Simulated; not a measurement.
# B2Ru: what a guessed cell relaxes into

The task: take a trial cell of B2Ru to zero force and stress.

Computed with an electronic-structure code (DFT PBE, scalar-relativistic, plane waves, PAW, unless a step's input says otherwise).

### 1 The starting structure

It takes space group P-4m2 (No. 115, tetragonal). Conventional cell: a = 3.293 Å, b = 3.293 Å, c = 5.643 Å, α = 90.00°, β = 90.00°, γ = 90.00°. Around B (site symmetry 2mm) lie 2 B at 1.73 Å. B (site symmetry -4m2) has 4 Ru at 1.72 Å in its first shell of neighbours. B (site symmetry -4m2) has 4 B at 1.73 Å in its first shell of neighbours. Ru (site symmetry 2mm) has 2 B at 1.72 Å in its first shell of neighbours.

Coordinates:

```
CELL_PARAMETERS angstrom
3.29302 0.00000 0.00000
0.00000 3.29302 0.00000
0.00000 0.00000 5.64298
ATOMIC_POSITIONS crystal
B 0.00000 0.50000 0.59673
B 0.50000 0.00000 0.40327
B 0.00000 0.00000 0.00000
B 0.50000 0.50000 0.50000
Ru 0.00000 0.50000 0.08526
Ru 0.50000 0.00000 0.91474
```

A structure generator made this guess: random cell by space group and Wyckoff sites (P-4m2, No. 115). The dimensions are guesses.

### 2 The guess as it stands, on a coarse mesh

input.yaml

```yaml
crystal:
  lattice:
    - [3.29301646, 0.0, 0.0]
    - [0.0, 3.29301646, 0.0]
    - [0.0, 0.0, 5.64298414]
  atoms:
    - { symbol: B, position: [0.0, 0.5, 0.59673394] }
    - { symbol: B, position: [0.5, 0.0, 0.40326606] }
    - { symbol: B, position: [0.0, 0.0, 0.0] }
    - { symbol: B, position: [0.5, 0.5, 0.5] }
    - { symbol: Ru, position: [0.0, 0.5, 0.08526465] }
    - { symbol: Ru, position: [0.5, 0.0, 0.91473535] }
basis:
  ecutwfc: 420
kpoints:
  mp_grid: { grid: [6, 6, 4] }
hamiltonian:
  xc: pbe
scf:
  occupations: { method: gaussian, width: 0.1 }
  lower_state_search: "off"
output:
  forces: true
  stress: true
  eigenvalues: true
```

Run with:

```
> dft run input.yaml --threads 1 --pin off --max-ram 2560MiB --backend cpu --events-out ev --progress --plain --runs-dir out
```

Output, shortened:

```text
[...]
SCF converged after 6 iterations
Free energy (F): -12370.494538 eV
[...]
E sigma→0 (E₀):  -12370.487583 eV
Entropy (-TS):   -0.013910 eV (-2.318 meV/atom)
Fermi energy:    15.071415 eV
[...]
--- Forces (eV/Å), atoms counted from 1 ---
  atom   1  B     -0.00000000     0.00000000     1.00285900
  atom   2  B     -0.00000000     0.00000000    -1.00285900
  atom   3  B      0.00000000     0.00000000    -0.00000000
  atom   4  B      0.00000000    -0.00000000    -0.00000000
  atom   5  Ru    -0.00000000     0.00000000     8.00277880
  atom   6  Ru     0.00000000     0.00000000    -8.00277880
[...]
--- Stress (GPa, compression-positive) ---
       70.460684       0.000000       0.000000
        0.000000      70.460684       0.000000
        0.000000       0.000000       9.636820
  P = ⅓ Tr σ = 50.1861 GPa (501.861 kbar)
--- Band table (eV; the first three rows and the last of 30) ---
[...]
```

Wall time 7.4 s (1 thread of Intel Xeon at 2.50GHz (Skylake/Cascade Lake), shared host); peak memory 0.37 GiB.

Read-out: pressure 50.2 GPa, largest force 8.00 eV/Å, gap on this mesh none (metal). A cheap, loose relaxation comes first.

(Part 1 of 3 ends here.)
